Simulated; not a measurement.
# Mo3W: what a guessed cell relaxes into, part 2 of 3

Where does this trial cell of Mo3W go when cell and atoms are let free?

DFT PBE, scalar-relativistic, plane waves, PAW.

### 4 Coarse relaxation, continued

The end of the coarse run is made exact in the group found at a tolerance of 0.06 Å and reduced to its primitive cell.

Input file input.yaml:

```yaml
crystal:
  lattice:
    - [3.1601392877, 0.0, 0.0]
    - [0.0, 3.1601392877, 0.0]
    - [0.0, 0.0, 6.3484164627]
  atoms:
    - { symbol: Mo, position: [0.0, 0.0, 0.0] }
    - { symbol: Mo, position: [0.5, 0.5, 0.2502220768] }
    - { symbol: Mo, position: [0.5, 0.5, 0.7497779232] }
    - { symbol: W, position: [0.0, 0.0, 0.5] }
basis:
  ecutwfc: 420
kpoints:
  mp_grid: { grid: [6, 6, 4] }
hamiltonian:
  xc: pbe
scf:
  occupations: { method: gaussian, width: 0.1 }
  lower_state_search: "off"
output:
  forces: true
  stress: true
  eigenvalues: true
relax:
  adjacent_minimum: "off"
  f_tol: 0.04
  max_steps: 70
  cell: { stress_tol: 0.4 }
```

Launch:

```
dft run input.yaml --threads 1 --pin off --max-ram 2560MiB --backend cpu --events-out ev --progress --plain --runs-dir out
```

Output:

```text
Warning: RAYON_NUM_THREADS=1 ignored (pool sized by the plan → 1); use --threads N
Engine: dft, x86_64-unknown-linux-gnu
Pseudopotentials: kind: paw
Pseudopotential: Mo, paw, valence charge 14, recommended cutoff 420 eV (normal), Mo.paw
Pseudopotential: W, paw, valence charge 14, recommended cutoff 420 eV (normal), W.paw
Functional definition: PBE
  parameter kappa = 0.804
  parameter beta = 0.06672455060314922
  exchange = pbe_x(kappa = kappa, mu = beta*pi^2/3)
  correlation = pbe_c(beta = beta)
Crystal: 4 atoms, lattice volume = 63.398 Å³
Basis set: ecut = 420 eV, 1229 PW (Γ), exchange–correlation on 48×48×90 points (8 copies of the dense FFT grid, shifted against one another)
Bands: 34, of which v1, the nominal top of the filled ones, is band 28 counted from 1 (27 counted from 0)
Symmetry: 16 space group operations
Space group: P4/mmm (ITA 123), of the structure as read, at distance tolerance 4.0e-5 Å
k-points: 30 of 144
Non-local potential: Mo, projectors of the file, l = 0: 3, l = 1: 2, l = 2: 2, l = 3: 1
Non-local potential: W, projectors of the file, l = 0: 3, l = 1: 2, l = 2: 2, l = 3: 1
PAW form: soft (Blöchl's): semilocal exchange-correlation on the pseudo side does not see the compensation charge
PAW one-centre angular grid: Mo, 590 points (default); XC on 64 Gauss nodes
PAW one-centre angular grid: W, 590 points (default); XC on 64 Gauss nodes
Initial density: superposition of atomic densities (neutral atoms: chi_scale 0, normalization atom), corrected by the library's trained network
Initial wavefunctions: pseudopotential atomic-orbital guess
Functional: x = pbe(κ = 0.804, μ = 0.2195149727645171), c = pbe(β = 0.06672455060314922)
SCF iter   1: F=—  HF=-25252.917175 eV  |F-HF|=—  |Δ(HF+E_count)|=         —  Δρ=3.90e-3  dr2=1.76e-2  ethr=1.77e-3  ⟨swp⟩=4.8  Hψ=3962  notcnv=0
preconditioner: auto → Kerker (q_TF=auto, 2.672 Å⁻¹)  [metal: Δε(μ)=0.004 eV  Ē_g=4.477 eV  σ=0.100 eV  W_gap=0.02  n_scr=16 (ndim 8)  ℏωp=22.8 eV  f_vac=0.000  D(μ)=2.56/eV (n_scr^D=16)]
SCF iter   2: F=—  HF=-25252.916023 eV  |F-HF|=—  |Δ(HF+E_count)|=   1.15e-3  Δρ=2.15e-3  dr2=5.02e-3  ethr=3.14e-5  ⟨swp⟩=1.0  Hψ=1262  notcnv=0
SCF iter   3: F=—  HF=-25252.915594 eV  |F-HF|=—  |Δ(HF+E_count)|=   4.29e-4  Δρ=2.81e-4  dr2=5.37e-5  ethr=8.97e-6  ⟨swp⟩=1.9  Hψ=1099  notcnv=0
SCF iter   4: F=—  HF=-25252.915594 eV  |F-HF|=—  |Δ(HF+E_count)|=   7.74e-8  Δρ=5.16e-5  dr2=2.74e-6  ethr=9.58e-8  ⟨swp⟩=2.0  Hψ=1324  notcnv=0
iter 5 did not close the SCF: its close was put off for the readings that it lacked (scf_convergence_deferred on its scf_iter line)
SCF iter   5: F=-25252.915594 eV  HF=-25252.915594 eV  |F-HF|=4.21e-8  |Δ(HF+E_count)|=   1.61e-7  Δρ=1.18e-5  dr2=8.02e-8  ethr=4.89e-9  ⟨swp⟩=2.0  Hψ=1276  notcnv=0
SCF iter   6: F=-25252.915594 eV  HF=-25252.915594 eV  |F-HF|=4.88e-9  |Δ(HF+E_count)|=   1.44e-8  Δρ=2.17e-6  dr2=6.63e-9  ethr=1.43e-10  ⟨swp⟩=4.2  Hψ=3612  notcnv=0
SCF 1 converged in 6 iterations: F = -25252.915594 eV  dr2 = 6.63e-9
relax step   1: F+E_penalty+E_count = -25252.91559408 eV  Δ(F+E_penalty+E_count) = +0.000e0 eV  max|allowed force component| = 8.332e-2 eV/Å  Δτ_max = 0.0000 Å  P = +0.570 GPa  Ω = 63.398 Å³  (6 SCF iters, dr2 threshold 1.00e-7 eV, accepted)
Crystal: 4 atoms, lattice volume = 63.858 Å³
Basis set: ecut = 420 eV, 1237 PW (Γ), exchange–correlation on 48×48×90 points (8 copies of the dense FFT grid, shifted against one another)
Initial density: handed on by an earlier stage of this run
Initial wavefunctions: those handed on with the density
iter 1 solved again at ethr=4.78e-5 eV; its pass at ethr=3.10e-3 eV (dr2=2.67e-2 eV) is discarded
SCF iter   1: F=—  HF=-25252.904161 eV  |F-HF|=—  |Δ(HF+E_count)|=         —  Δρ=3.76e-3  dr2=2.69e-2  ethr=4.78e-5  ⟨swp⟩=1.0  Hψ=4826  notcnv=0
preconditioner: auto → Kerker (q_TF=auto, 2.669 Å⁻¹)  [metal: Δε(μ)=0.040 eV  Ē_g=4.430 eV  σ=0.100 eV  W_gap=0.22  n_scr=16 (ndim 8)  ℏωp=22.8 eV  f_vac=0.000  D(μ)=1.94/eV (n_scr^D=16)]
SCF iter   2: F=—  HF=-25252.902787 eV  |F-HF|=—  |Δ(HF+E_count)|=   1.37e-3  Δρ=2.02e-3  dr2=7.79e-3  ethr=4.78e-5  ⟨swp⟩=1.0  Hψ=1020  notcnv=0
SCF iter   3: F=—  HF=-25252.902202 eV  |F-HF|=—  |Δ(HF+E_count)|=   5.84e-4  Δρ=2.61e-4  dr2=1.39e-4  ethr=1.39e-5  ⟨swp⟩=1.7  Hψ=1064  notcnv=0
SCF iter   4: F=—  HF=-25252.902208 eV  |F-HF|=—  |Δ(HF+E_count)|=   5.48e-6  Δρ=5.85e-5  dr2=4.78e-6  ethr=2.49e-7  ⟨swp⟩=1.9  Hψ=1168  notcnv=0
iter 5 did not close the SCF: its close was put off for the readings that it lacked (scf_convergence_deferred on its scf_iter line)
SCF iter   5: F=-25252.902207 eV  HF=-25252.902207 eV  |F-HF|=9.27e-8  |Δ(HF+E_count)|=   1.16e-6  Δρ=1.57e-5  dr2=1.68e-7  ethr=8.53e-9  ⟨swp⟩=2.0  Hψ=1363  notcnv=0
SCF iter   6: F=-25252.902207 eV  HF=-25252.902207 eV  |F-HF|=2.62e-10  |Δ(HF+E_count)|=   3.64e-8  Δρ=2.89e-6  dr2=3.36e-9  ethr=3.00e-10  ⟨swp⟩=2.4  Hψ=3527  notcnv=0
the search or the solves at the SCF's close seem to have found levels that the self-consistency loop had missed (the run counts 1). By its estimate they hold under 1e-12 electrons; where the run keeps them, the occupations were computed again with them
SCF 2 converged in 6 iterations: F = -25252.902207 eV  dr2 = 3.36e-9
relax step   2: F+E_penalty+E_count = -25252.90220675 eV  Δ(F+E_penalty+E_count) = +1.339e-2 eV  max|allowed force component| = 2.112e-1 eV/Å  Δτ_max = 0.0134 Å  P = -1.390 GPa  Ω = 63.858 Å³  energy of the carried Pulay correction = -1.549e-4 eV  (6 SCF iters, dr2 threshold 4.00e-7 eV, rejected (line search))
Crystal: 4 atoms, lattice volume = 63.531 Å³
iter 1 solved again at ethr=2.42e-5 eV; its pass at ethr=3.10e-3 eV (dr2=1.36e-2 eV) is discarded
SCF iter   1: F=—  HF=-25252.917839 eV  |F-HF|=—  |Δ(HF+E_count)|=         —  Δρ=2.78e-3  dr2=1.35e-2  ethr=2.42e-5  ⟨swp⟩=1.2  Hψ=4735  notcnv=0
preconditioner: auto → Kerker (q_TF=auto, 2.672 Å⁻¹)  [metal: Δε(μ)=0.021 eV  Ē_g=4.462 eV  σ=0.100 eV  W_gap=0.12  n_scr=16 (ndim 8)  ℏωp=22.8 eV  f_vac=0.000  D(μ)=2.42/eV (n_scr^D=16)]
SCF iter   2: F=—  HF=-25252.917132 eV  |F-HF|=—  |Δ(HF+E_count)|=   7.06e-4  Δρ=1.49e-3  dr2=3.90e-3  ethr=2.41e-5  ⟨swp⟩=1.0  Hψ=1020  notcnv=0
SCF iter   3: F=—  HF=-25252.916833 eV  |F-HF|=—  |Δ(HF+E_count)|=   2.99e-4  Δρ=1.92e-4  dr2=7.43e-5  ethr=6.97e-6  ⟨swp⟩=1.7  Hψ=1071  notcnv=0
SCF iter   4: F=—  HF=-25252.916833 eV  |F-HF|=—  |Δ(HF+E_count)|=   8.36e-7  Δρ=4.18e-5  dr2=2.07e-6  ethr=1.33e-7  ⟨swp⟩=1.9  Hψ=1189  notcnv=0
SCF iter   5: F=—  HF=-25252.916831 eV  |F-HF|=—  |Δ(HF+E_count)|=   1.91e-6  Δρ=9.07e-6  dr2=5.10e-8  ethr=3.70e-9  ⟨swp⟩=2.0  Hψ=1367  notcnv=0
SCF iter   6: F=-25252.916831 eV  HF=-25252.916831 eV  |F-HF|=2.00e-10  |Δ(HF+E_count)|=   7.79e-9  Δρ=1.69e-6  dr2=1.14e-9  ethr=4.57e-12  ⟨swp⟩=5.5  Hψ=3969  notcnv=0
SCF 3 converged in 6 iterations: F = -25252.916831 eV  dr2 = 1.14e-9
relax step   3: F+E_penalty+E_count = -25252.91683061 eV  Δ(F+E_penalty+E_count) = -1.237e-3 eV  max|allowed force component| = 3.730e-3 eV/Å  Δτ_max = 0.0037 Å  P = -0.013 GPa  Ω = 63.531 Å³  energy of the carried Pulay correction = -4.473e-5 eV  (6 SCF iters, accepted)
Initial wavefunctions: pseudopotential atomic-orbital guess (no wavefunctions were taken with the density)
iter 1 solved again at ethr=4.50e-9 eV; its pass at ethr=3.10e-3 eV (dr2=2.52e-6 eV) is discarded
SCF iter   1: F=—  HF=-25252.916871 eV  |F-HF|=—  |Δ(HF+E_count)|=         —  Δρ=1.17e-5  dr2=1.03e-8  ethr=4.50e-9  ⟨swp⟩=4.1  Hψ=7089  notcnv=0
preconditioner: auto → Kerker (q_TF=auto, 2.672 Å⁻¹)  [metal: Δε(μ)=0.024 eV  Ē_g=4.460 eV  σ=0.100 eV  W_gap=0.13  n_scr=16 (ndim 8)  ℏωp=22.8 eV  f_vac=0.000  D(μ)=2.39/eV (n_scr^D=16)]
SCF iter   2: F=—  HF=-25252.916883 eV  |F-HF|=—  |Δ(HF+E_count)|=   1.29e-5  Δρ=6.11e-6  dr2=2.78e-9  ethr=1.83e-11  ⟨swp⟩=2.1  Hψ=1723  notcnv=0
iter 3 did not close the SCF: its close was put off for the readings that it lacked (scf_convergence_deferred on its scf_iter line)
SCF iter   3: F=-25252.916883 eV  HF=-25252.916883 eV  |F-HF|=3.64e-12  |Δ(HF+E_count)|=   1.17e-8  Δρ=3.55e-7  dr2=4.00e-11  ethr=4.96e-12  ⟨swp⟩=2.7  Hψ=1889  notcnv=0
iter 4 did not close the SCF: its close was put off for the readings that it lacked (scf_convergence_deferred on its scf_iter line)
SCF iter   4: F=-25252.916883 eV  HF=-25252.916883 eV  |F-HF|=1.09e-11  |Δ(HF+E_count)|=  3.64e-12  Δρ=6.95e-8  dr2=2.89e-12  ethr=1.00e-12  ⟨swp⟩=1.0  Hψ=1020  notcnv=0
iter 5 did not close the SCF: its close was put off for the readings that it lacked (scf_convergence_deferred on its scf_iter line)
SCF iter   5: F=-25252.916883 eV  HF=-25252.916883 eV  |F-HF|=0.00e0  |Δ(HF+E_count)|=  3.64e-12  Δρ=1.62e-8  dr2=2.24e-13  ethr=1.00e-12  ⟨swp⟩=1.0  Hψ=1020  notcnv=0
iter 6 did not close the SCF: its close was put off for the readings that it lacked (scf_convergence_deferred on its scf_iter line)
SCF iter   6: F=-25252.916883 eV  HF=-25252.916883 eV  |F-HF|=1.09e-11  |Δ(HF+E_count)|=  7.28e-12  Δρ=2.94e-9  dr2=8.98e-15  ethr=1.00e-12  ⟨swp⟩=1.0  Hψ=1020  notcnv=0
SCF iter   7: F=-25252.916883 eV  HF=-25252.916883 eV  |F-HF|=0.00e0  |Δ(HF+E_count)|=  3.64e-12  Δρ=7.01e-10  dr2=2.87e-16  ethr=1.00e-12  ⟨swp⟩=1.0  Hψ=2160  notcnv=0
SCF 4 converged in 7 iterations: F = -25252.916883 eV  dr2 = 2.87e-16
relax step   4: F+E_penalty+E_count = -25252.91688340 eV  Δ(F+E_penalty+E_count) = -5.279e-5 eV  max|allowed force component| = 3.738e-3 eV/Å  Δτ_max = 0.0000 Å  P = -0.014 GPa  Ω = 63.531 Å³  stress off target by 2.21e-2 GPa  SCF on the basis re-selected at this cell (its energy is not comparable with the rows above)  (7 SCF iters)
basis re-selected at this cell: Δ(F+E_penalty+E_count) = -5.279e-5 eV, ΔP = -0.000 GPa vs the last step (what re-selecting the basis moved, of the pressure what is left beyond the Pulay correction that the steps carried, after the strain that the cell walked since its last selection, with what the two solves' SCF thresholds leave and, on support functions, any second-order correction that the steps lacked; it is no measure of the basis error at this ecutwfc). This SCF's stress stands 2.21e-2 GPa from its target on what of the cell is left free (relax.cell.stress_tol is 4.00e-1 GPa) and its largest allowed force component is 3.74e-3 eV/Å (relax.f_tol is 4.00e-2 eV/Å): within both
SCF converged after 7 iterations
Free energy (F): -25252.916883 eV
Harris-Foulkes:  -25252.916883 eV  (|F-HF|=0.00e0)
Internal energy: -25252.904919 eV  (E = F + TS)
E sigma→0 (E₀):  -25252.910901 eV
Entropy (-TS):   -0.011964 eV (-2.991 meV/atom)
Fermi energy:    21.225390 eV
--- Per-component energies (eV) ---
  E_band       = -262.646184
  E_kinetic    = 1770.704662
  E_local      = -2984.816892  (includes V_loc(G=0)·N_el)
  E_nonlocal   = 427.791714
  E_hartree    = 1002.642731
  E_xc         = -817.183121
  E_vxc        = -925.539899  (∫ρ·V_xc dr)
  E_paw        = -18165.771632  (= ΣΔE_a)
  E_vpaw       = -556.071294  (= ΣTr[D̂ρ^β])
  E_aug_tail   = 0.000064  (compensation charges beyond the density's cutoff)
  E_ewald      = -6486.272446
  E_smearing   = -0.011964  (= −TS)
  E_closure    = 0.000000  (closes the sum)
  Σ components = -25252.916883   (vs F -25252.916883, Δ=0.00e0)
--- Forces (eV/Å), atoms counted from 1 ---
  atom   1  Mo    -0.00000000    -0.00000000     0.00000000
  atom   2  Mo     0.00000000     0.00000000     0.00373770
  atom   3  Mo     0.00000000     0.00000000    -0.00373770
  atom   4  W      0.00000000    -0.00000000     0.00000000
  max |Σ_I F_I| component: 4.34e-19 eV/Å
--- Stress (GPa, compression-positive) ---
       -0.009823       0.000000       0.000000
        0.000000      -0.009823       0.000000
        0.000000       0.000000      -0.022115
  P = ⅓ Tr σ = -0.0139 GPa (-0.139 kbar)
--- Band table (eV; the first three rows and the last of 30) ---
  k-point 0: bands = ["-52.8999", "-40.0392", "-39.8403", "-39.7323", "-17.1823", "-17.0751", "-17.0751", "-14.2719", "-14.1611", "-14.1611", "-14.0832", "-13.8204", "-13.8204", "-13.5567", "-13.5114", "-13.5114", "13.2686", "15.7264", "15.7491", "16.9632", "17.2629", "18.4969", "18.5324", "19.8282", "19.8282", "19.9272", "20.5573", "20.5573", "20.7085", "20.7085", "22.0525", "22.3073", "22.8843", "22.9796"]
  k-point 1: bands = ["-52.8999", "-40.0380", "-39.8438", "-39.7301", "-17.1821", "-17.0749", "-17.0749", "-14.3029", "-14.1688", "-14.1688", "-14.0086", "-13.8065", "-13.8065", "-13.6032", "-13.5178", "-13.5178", "13.5763", "15.9297", "15.9505", "16.1079", "17.3422", "17.3538", "19.8127", "19.8127", "19.8777", "20.0783", "20.0839", "20.0839", "21.2460", "21.5713", "21.5713", "22.4248", "23.1235", "23.2251"]
  k-point 2: bands = ["-52.8999", "-40.0368", "-39.8471", "-39.7279", "-17.1818", "-17.0748", "-17.0748", "-14.3241", "-14.1760", "-14.1760", "-13.9256", "-13.7925", "-13.7925", "-13.6677", "-13.5247", "-13.5247", "14.1143", "15.1715", "16.3925", "16.5565", "16.6747", "16.7717", "19.8112", "19.8112", "19.8932", "19.8932", "20.4642", "20.5956", "21.2070", "21.3556", "22.7119", "22.7119", "23.0958", "23.0958"]
  k-point 29: bands = ["-52.8810", "-39.8773", "-39.8079", "-39.8078", "-17.3096", "-17.3096", "-17.1162", "-14.5422", "-14.5422", "-13.9907", "-13.9854", "-13.9854", "-13.9184", "-13.9184", "-13.6064", "-13.6064", "16.6547", "16.9150", "16.9833", "17.1035", "17.7473", "17.7473", "17.7962", "17.7962", "20.3654", "20.3654", "20.6707", "20.6707", "23.1725", "23.2029", "23.3666", "23.5209", "23.5480", "23.5497"]
--- Relaxed structure (3 steps of the walk, 2 accepted, 1 SCFs on fresh bases) ---
  F+E_penalty+E_count = -25252.91688340 eV   max|allowed force component| = 3.738e-3 eV/Å   (the final SCF, on the basis selected at the relaxed cell)
  cell:  # Å, volume = 63.5308 Å³
    - [3.1579268351148984, 1.9079373240412114e-35, 0.0]
    - [1.9079373240412114e-35, 3.1579268351148984, 0.0]
    - [0.0, 0.0, 6.3705996043078965]
  atoms:
    - { symbol: Mo, position: [1.0415313638589413e-37, -1.0415313638589413e-37, 1.707830887995004e-20] }
    - { symbol: Mo, position: [0.5, 0.5, 0.24964455685149528] }
    - { symbol: Mo, position: [0.5, 0.5, 0.7503554431485049] }
    - { symbol: W, position: [-7.439509741849583e-38, 4.4637058451097496e-38, 0.5] }
```

It took 33 s on 1 thread of Intel Xeon at 2.50GHz (Skylake/Cascade Lake), shared host; peak memory 0.4 GiB.

The steps of the relaxation:

```csv
step,E - E(step 1) (eV/cell),largest force component (eV/Å),pressure (GPa),volume (Å³)
1,0.0000,0.0833,0.57,63.40
2,0.0134,0.2112,-1.39,63.86
3,-0.0012,0.0037,-0.01,63.53
4,-0.0013,0.0037,-0.01,63.53
```

Step 1 is the start. Step 4 repeats the geometry before it on a plane-wave basis chosen anew for that cell, so its energy need not be comparable with the rows above. Step 2 was tried and not accepted.

|  | before | after | change |
| --- | --- | --- | --- |
| a (Å) | 3.160 | 3.158 | -0.1 % |
| b (Å) | 3.160 | 3.158 | -0.1 % |
| c (Å) | 6.348 | 6.371 | +0.3 % |
| volume (Å³/atom) | 15.85 | 15.88 | +0.2 % |
| shortest distance (Å) | 2.740 | 2.741 | +0.1 % |
| space group (0.01 Å) | P4/mmm | P4/mmm | same |

Forces and stress were held to the start's 16 operations: a distortion of lower symmetry was not tested.

### 5 Spin check on a coarse mesh

Input file input.yaml:

```yaml
crystal:
  lattice:
    - [3.1579268351, 0.0, 0.0]
    - [0.0, 3.1579268351, 0.0]
    - [0.0, 0.0, 6.3705996043]
  atoms:
    - { symbol: Mo, position: [0.0, 0.0, 0.0], spin: 1.0 }
    - { symbol: Mo, position: [0.5, 0.5, 0.2496445569], spin: 1.0 }
    - { symbol: Mo, position: [0.5, 0.5, 0.7503554431], spin: 1.0 }
    - { symbol: W, position: [0.0, 0.0, 0.5] }
basis:
  ecutwfc: 420
kpoints:
  mp_grid: { grid: [6, 6, 4] }
hamiltonian:
  xc: pbe
scf:
  occupations: { method: gaussian, width: 0.1 }
  lower_state_search: "off"
output:
  forces: true
  stress: true
  eigenvalues: true
  populations: true
magnetization:
  spin_polarized: true
```

Launch:

```
dft run input.yaml --threads 1 --pin off --max-ram 2560MiB --backend cpu --events-out ev --progress --plain --runs-dir out
```

Output, cut to the lines that bear on the results:

```text
[...]
SCF converged after 16 iterations
Magnetization: 0.0000 μB (28.0000 up, 28.0000 down)
Absolute magnetization: 0.0000 μB (∫|ρ↑−ρ↓|, with the PAW one-centre terms)
Spin contamination: 0.0000 ħ² per cell (⟨S²⟩ above its minimum at these occupations)
[...]
       -0.009824       0.000000       0.000000
        0.000000      -0.009824       0.000000
        0.000000       0.000000      -0.022109
  P = ⅓ Tr σ = -0.0139 GPa (-0.139 kbar)
--- Band table (eV; the first three rows and the last of 60) ---
[...]
--- Löwdin populations: 4 sites ---
  site symbol       q [e]    m [muB]
     0     Mo     13.9391    -0.0000
     1     Mo     14.0024     0.0000
     2     Mo     14.0024     0.0000
     3      W     13.6857    -0.0000
  spilling = 0.006612 (of n_electrons = 56.000000)
```

Run time: 28 s. Hardware: 1 thread of Intel Xeon at 2.50GHz (Skylake/Cascade Lake), shared host; peak memory 0.43 GiB.

By site:

| atom | Löwdin electrons |
| --- | --- |
| Mo1 | 13.94 |
| Mo2 | 14.00 |
| Mo3 | 14.00 |
| W4 | 13.69 |

The Löwdin counts miss 0.37 of the 56 electrons, which the atomic orbitals do not span, so they are no charges.

The same cell is solved with trial moments on Mo. The largest site moment that stays is 0.00 μB and the cell's total 0.00 μB. The workflow keeps spin only above 0.25 μB on a site, so the next run goes without spin.

[end of part 2 of 3]
